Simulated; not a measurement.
# Zr4CS8O: the cost of one run

Computed with an electronic-structure code (DFT PBE+D3(BJ), scalar-relativistic, plane waves, PAW, unless a step's input says otherwise).

4 further runs of the same task are left out: 4 set aside as unsound or not needed.

### 1 The structure to begin with

It takes space group P-3m1 (No. 164, trigonal). The conventional cell has a = 3.649 Å, b = 3.649 Å, c = 32.000 Å, α = 90.00°, β = 90.00°, γ = 120.00°. Zr (site symmetry -3m) has 6 S at 2.56 Å as nearest neighbours. S (site symmetry 3m) is surrounded by 3 Zr at 2.56 Å.

Structure file:

```cif
data_structure
_symmetry_space_group_name_H-M 'P-3m1'
_symmetry_Int_Tables_number 164
_cell_length_a 3.6492
_cell_length_b 3.6492
_cell_length_c 32.0000
_cell_angle_alpha 90.000
_cell_angle_beta 90.000
_cell_angle_gamma 120.000
_cell_volume 369.05
loop_
_atom_site_label
_atom_site_type_symbol
_atom_site_symmetry_multiplicity
_atom_site_Wyckoff_symbol
_atom_site_fract_x
_atom_site_fract_y
_atom_site_fract_z
_atom_site_occupancy
Zr1 Zr 1 b 0.00000 0.00000 0.50000 1
S1 S 2 d 0.33333 0.66667 0.54558 1
```

This sheet was relaxed beforehand with the same method; its gap on the mesh is 1.13 eV.

### 2 Plan of the scan

Atoms count from 1 in the order of the input.

CO (O end down) is moved over the surface cell at a fixed height above a rigid substrate; the origin of the map has the adsorbate above S5; the height is held at 3.40 Å.

- position of O13 along the first surface vector, from above S5: 6 values from 0.000 to 0.833, periodic
- position of O13 along the second surface vector, from above S5: 6 values from 0.000 to 0.833, periodic

Nothing else is relaxed. Points are written as (first, second).

The two vectors of the plane (Å): (3.649, 0.000, 0.000); (-1.825, 3.160, 0.000).

### 3 Point (0/6, 0/6) of the map's two axes

A dipole layer in the vacuum cancels the field that periodic copies would set up if the slab's two faces differ.

Contents of input.yaml:

```yaml
crystal:
  lattice:
    - [7.2984887058, 0.0, 0.0]
    - [-3.6492443529, 6.3206766285, 0.0]
    - [0.0, 0.0, 22.0673080065]
  atoms:
    - { symbol: Zr, position: [0.0, 0.0, 0.247363838] }
    - { symbol: Zr, position: [0.0, 0.5, 0.247363838] }
    - { symbol: Zr, position: [0.5, 0.0, 0.247363838] }
    - { symbol: Zr, position: [0.5, 0.5, 0.247363838] }
    - { symbol: S, position: [0.1666666667, 0.3333333333, 0.3134640621] }
    - { symbol: S, position: [0.1666666667, 0.8333333333, 0.3134640621] }
    - { symbol: S, position: [0.6666666667, 0.3333333333, 0.3134640621] }
    - { symbol: S, position: [0.6666666667, 0.8333333333, 0.3134640621] }
    - { symbol: S, position: [0.3333333333, 0.1666666667, 0.181263614] }
    - { symbol: S, position: [0.3333333333, 0.6666666667, 0.181263614] }
    - { symbol: S, position: [0.8333333333, 0.1666666667, 0.181263614] }
    - { symbol: S, position: [0.8333333333, 0.6666666667, 0.181263614] }
    - { symbol: O, position: [0.1666666667, 0.3333333333, 0.4675381339] }
    - { symbol: C, position: [0.1666666667, 0.3333333333, 0.519651423] }
basis:
  ecutwfc: 420
kpoints:
  mp_grid: { grid: [6, 6, 1] }
hamiltonian:
  xc: pbe
  pseudopotentials: { kind: paw, paw: { folder: soft_1 } }
  dispersion: d3bj
scf:
  occupations: { method: gaussian, width: 0.05 }
output:
  forces: true
  eigenvalues: true
efield:
  axis: 3
  dipole_correction: true
  ramp_width: 0.04
```

The run is started by

```bash
> dft run input.yaml --threads 1 --pin off --max-ram 3072MiB --backend cpu --events-out ev --progress --plain --runs-dir out
```

**Question.** How long does this run take on 1 thread of Arm Neoverse V2, shared host, and how much memory does it need?

About 49 s, with a peak of 1.1 GiB.
